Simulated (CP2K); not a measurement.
**CH6BGeIn (SMILES [GeH3][In]1[BH][CH2]1) at GFN1-xTB**

Aim: the energy change on altering one bond length of CH6BGeIn at GFN1-xTB, from 2 runs. 

The calculation is run with CP2K 2026.2.

2 further runs of the same task are left out: 1 that didn't finish, 1 set aside as unsound or not needed.

### Step 1. The structure to begin with

CH6BGeIn has 10 atoms, charge 0, and is taken as a singlet. As SMILES, `[GeH3][In]1[BH][CH2]1`. Geometry: a rough force-field guess.

Bond lengths: Ge1–In2 2.165 Å, In2–B3 1.442 Å, In2–C4 2.007 Å, B3–C4 1.663 Å, Ge1–H5 1.588 Å, Ge1–H6 1.591 Å, Ge1–H7 1.568 Å, B3–H8 1.151 Å, C4–H9 1.026 Å, C4–H10 1.128 Å. Some angles: Ge1–In2–B3 85.7°, Ge1–In2–C4 82.6°, B3–In2–C4 54.7°, In2–B3–C4 80.2°, In2–C4–B3 45.1°, In2–Ge1–H5 105.8°, In2–Ge1–H6 141.0°, In2–Ge1–H7 81.9°, In2–B3–H8 112.7°, C4–B3–H8 144.5°.

### Step 2. Energy and forces at GFN1-xTB

calc.inp

```
&global
 project calc
 run_type ENERGY_FORCE
 print_level MEDIUM
&end global

&force_eval
 method QS
 &dft
  ! Quickstep
  &qs
   method XTB
   eps_default 1.0E-10
   &xtb
    gfn_type 1
    check_atomic_charges F
   &end xtb
  &end qs
  ! cluster boundary conditions
  &poisson
   periodic NONE
   poisson_solver ANALYTIC
  &end poisson
  &scf
   scf_guess ATOMIC
   eps_scf 1.0E-06
   max_scf 40
   &ot
    minimizer CG
    preconditioner FULL_SINGLE_INVERSE
   &end ot
   &outer_scf
    eps_scf 1.0E-06
    max_scf 10
   &end outer_scf
  &end scf
  &print
   &moments
    periodic F
    reference COM
    max_moment 1
   &end moments
   &mo_cubes
    nlumo 1
    nhomo -1
    write_cube F
   &end mo_cubes
   &hirshfeld OFF
   &end hirshfeld
  &end print
 &end dft
 &subsys
  &cell
   abc 12.6 12.2 11.5
   periodic NONE
  &end cell
  &coord
   UNIT bohr
   Ge    -2.0012200     1.5131037    -0.9437292
   In     0.7912283    -1.3460519    -1.8192393
   B      0.2853486    -2.3124579     0.6770889
   C      2.3780314    -0.0771008     1.3838464
   H     -4.5797513     0.5259108    -2.1198948
   H     -2.7144026     3.5052530     1.1927951
   H     -0.5383830     2.9878460    -3.0560651
   H     -0.0899510    -4.4555963     0.6869154
   H      4.0748164    -0.3798350     0.4960531
   H      2.5511303    -0.0578256     3.5080876
  &end coord
  &topology
   &center_coordinates
   &end center_coordinates
  &end topology
 &end subsys
 ! extra output
 &print
  &forces ON
  &end forces
 &end print
&end force_eval
```

Launch:

```bash
$ OMP_NUM_THREADS=1 cp2k.psmp -i calc.inp > calc.out 2>&1
```

The program printed, shortened:

```text
CP2K| version string:                                       CP2K version 2026.2
[...]
 GLOBAL| Method name                                                        CP2K
[...]
 GLOBAL| Run type                                                   ENERGY_FORCE
[...]
                             - Atoms:                                         10
[...]
                             - Spherical basis functions:                     38
[...]
 Number of electrons:                                                         20
[...]
     1 OT CG       0.80E-01    0.0     0.18336646        -8.4695251927 -8.47E+00
[...]
    32 OT CG       0.11E+00    0.0     0.00000087        -8.6615277606 -4.03E-11
  *** SCF run converged in    32 steps ***
[...]
 TB_DIPOLE| Moment [Debye]         -0.03262892      -2.35577133      -2.22600157
 TB_DIPOLE| Derivative [a.u.]       0.00000000       0.00000000       0.00000000
[...]
 ENERGY| Total FORCE_EVAL ( QS ) energy [hartree]             -8.661527760585518
 FORCES| Atomic forces [hartree/bohr]
 FORCES|   Atom     x               y               z               |f|
 FORCES|      1 -2.70541313E-01  2.39184754E-01  9.18494799E-02   3.72610086E-01
 FORCES|      2  7.29878724E-01  6.90604530E-01 -2.73149297E+00   2.91044866E+00
 FORCES|      3 -5.20841704E-01 -9.34578567E-01  2.54255987E+00   2.75850030E+00
 FORCES|      4  5.43631040E-03  3.34622298E-02  1.23104064E-01   1.27686667E-01
 FORCES|      5  3.80115912E-03  1.71795379E-02 -2.87132964E-03   1.78277835E-02
 FORCES|      6  2.49771845E-03 -9.61164272E-03 -1.59238999E-02   1.87668021E-02
 FORCES|      7 -1.10252727E-02 -2.27024470E-03  1.04839140E-02   1.53825584E-02
 FORCES|      8 -6.01054469E-03 -2.71652740E-02  3.33891842E-03   2.80219046E-02
 FORCES|      9  5.85185177E-02 -1.33188024E-02 -3.28413607E-03   6.01048497E-02
 FORCES|     10  8.28640494E-03  6.51347804E-03 -1.77639180E-02   2.06554275E-02
 FORCES| Sum    -2.60208521E-17  1.10154941E-16 -4.40619763E-16
 FORCES| Total atomic force                                       4.54925237E-16
[...]
```

Wall time 1.1 s (1 thread of Arm Neoverse N1, shared host); peak memory 0.15 GiB.

### Step 3. The distorted shape at the same level

molecule.inp

```
&GLOBAL
    PROJECT molecule
    RUN_TYPE ENERGY_FORCE
    PRINT_LEVEL MEDIUM
&END GLOBAL
&FORCE_EVAL
    METHOD QUICKSTEP
    &DFT
        CHARGE 0
        MULTIPLICITY 1
        &QS
            METHOD XTB
            EPS_DEFAULT 1.0E-10
            &XTB
                GFN_TYPE 1
                CHECK_ATOMIC_CHARGES F
            &END XTB
        &END QS
        &POISSON
            PERIODIC NONE
            POISSON_SOLVER ANALYTIC
        &END POISSON
        &SCF
            SCF_GUESS ATOMIC
            EPS_SCF 1.0E-06
            MAX_SCF 40
            &OT ON
                MINIMIZER CG
                PRECONDITIONER FULL_SINGLE_INVERSE
            &END OT
            &OUTER_SCF
                EPS_SCF 1.0E-06
                MAX_SCF 10
            &END OUTER_SCF
        &END SCF
        &PRINT
            &MOMENTS
                PERIODIC F
                REFERENCE COM
                MAX_MOMENT 1
            &END MOMENTS
            &MO_CUBES
                NLUMO 1
                NHOMO -1
                WRITE_CUBE F
            &END MO_CUBES
            &HIRSHFELD OFF
            &END HIRSHFELD
        &END PRINT
    &END DFT
    &SUBSYS
        &CELL
            ABC [angstrom] 12.6 12.2 11.7
            PERIODIC NONE
        &END CELL
        &COORD
            UNIT bohr
            Ge    -2.2938252     1.2181156    -0.5212054
            In     0.4986231    -1.6410401    -1.3967155
            B     -0.0072565    -2.6074460     1.0996127
            C      2.0854262    -0.3720890     1.8063703
            H     -4.8723565     0.2309226    -1.6973709
            H     -3.0070078     3.2102649     1.6153190
            H     -0.5383830     2.9878460    -3.0560651
            H     -0.3825562    -4.7505844     1.1094393
            H      3.7822112    -0.6748231     0.9185770
            H      2.2585251    -0.3528138     3.9306114
        &END COORD
        &TOPOLOGY
            &CENTER_COORDINATES
            &END CENTER_COORDINATES
        &END TOPOLOGY
    &END SUBSYS
    &PRINT
        &FORCES ON
        &END FORCES
    &END PRINT
&END FORCE_EVAL
```

Launch:

```bash
$ OMP_NUM_THREADS=1 cp2k.psmp -i molecule.inp -o molecule.out
```

The program printed, shortened:

```text
CP2K| version string:                                       CP2K version 2026.2
[...]
 GLOBAL| Method name                                                        CP2K
[...]
 GLOBAL| Run type                                                   ENERGY_FORCE
[...]
                             - Atoms:                                         10
[...]
                             - Spherical basis functions:                     38
[...]
 Number of electrons:                                                         20
[...]
     1 OT CG       0.80E-01    0.0     0.19044264        -8.4478509871 -8.45E+00
[...]
    33 OT CG       0.45E-01    0.0     0.00000075        -8.6425637632 -1.86E-11
  *** SCF run converged in    33 steps ***
[...]
 TB_DIPOLE| Moment [Debye]         -0.40972946      -2.35939931      -1.90199424
 TB_DIPOLE| Derivative [a.u.]       0.00000000       0.00000000       0.00000000
[...]
 ENERGY| Total FORCE_EVAL ( QS ) energy [hartree]             -8.642563763220624
 FORCES| Atomic forces [hartree/bohr]
 FORCES|   Atom     x               y               z               |f|
 FORCES|      1 -2.58582947E-01  2.46830154E-01  7.80808107E-02   3.65905559E-01
 FORCES|      2  7.29021523E-01  6.96207782E-01 -2.73248334E+00   2.91249770E+00
 FORCES|      3 -5.21617565E-01 -9.35623535E-01  2.54246047E+00   2.75890948E+00
 FORCES|      4  5.51961711E-03  3.45596295E-02  1.22707017E-01   1.27600338E-01
 FORCES|      5  4.41431906E-03  1.84813525E-02 -4.40615982E-03   1.95054056E-02
 FORCES|      6  3.60603955E-03 -7.92029047E-03 -1.78139314E-02   1.98260100E-02
 FORCES|      7 -2.30196536E-02 -1.78853069E-02  2.88901649E-02   4.10418114E-02
 FORCES|      8 -6.13626494E-03 -2.73862786E-02  3.61883114E-03   2.82976668E-02
 FORCES|      9  5.84501165E-02 -1.31339865E-02 -3.35539068E-03   6.00014697E-02
 FORCES|     10  8.34481507E-03  5.87047975E-03 -1.76984734E-02   2.04287648E-02
 FORCES| Sum    -6.93889390E-18  2.57606436E-16 -6.55725474E-16
 FORCES| Total atomic force                                       7.04546039E-16
[...]
```

It took 1.1 s on 1 thread of Arm Neoverse N1, shared host; peak memory 0.15 GiB.

### Step 4. What came out

Level: GFN1-xTB.

| quantity | value |
| --- | --- |
| first shape: total energy | -8.66153 Eh |
| first shape: dipole moment (from atomic charges alone) | 3.24 D |
| first shape: HOMO energy | -8.55 eV |
| first shape: dispersion energy | -9.09 kJ/mol |
| first shape: largest force on an atom | 149.661 eV/Å |
| distorted shape: total energy | -8.64256 Eh |
| distorted shape: dipole moment (from atomic charges alone) | 3.06 D |
| distorted shape: HOMO energy | -8.53 eV |
| distorted shape: dispersion energy | -9.27 kJ/mol |
| distorted shape: largest force on an atom | 149.767 eV/Å |
| energy change with the Ge1–H7 bond stretched from 1.568 to 1.881 Å | 0.516 eV |

What this shows: With the Ge1–H7 bond stretched from 1.568 to 1.881 Å the energy rises by 0.52 eV (11.9 kcal/mol). The first shape isn't relaxed at this level, so the change isn't measured from a minimum. The dipole (first shape) comes from point charges on the atoms alone, without atomic dipoles, so it is partial. The dipole (distorted shape) comes from point charges on the atoms alone, without atomic dipoles, so it is partial.
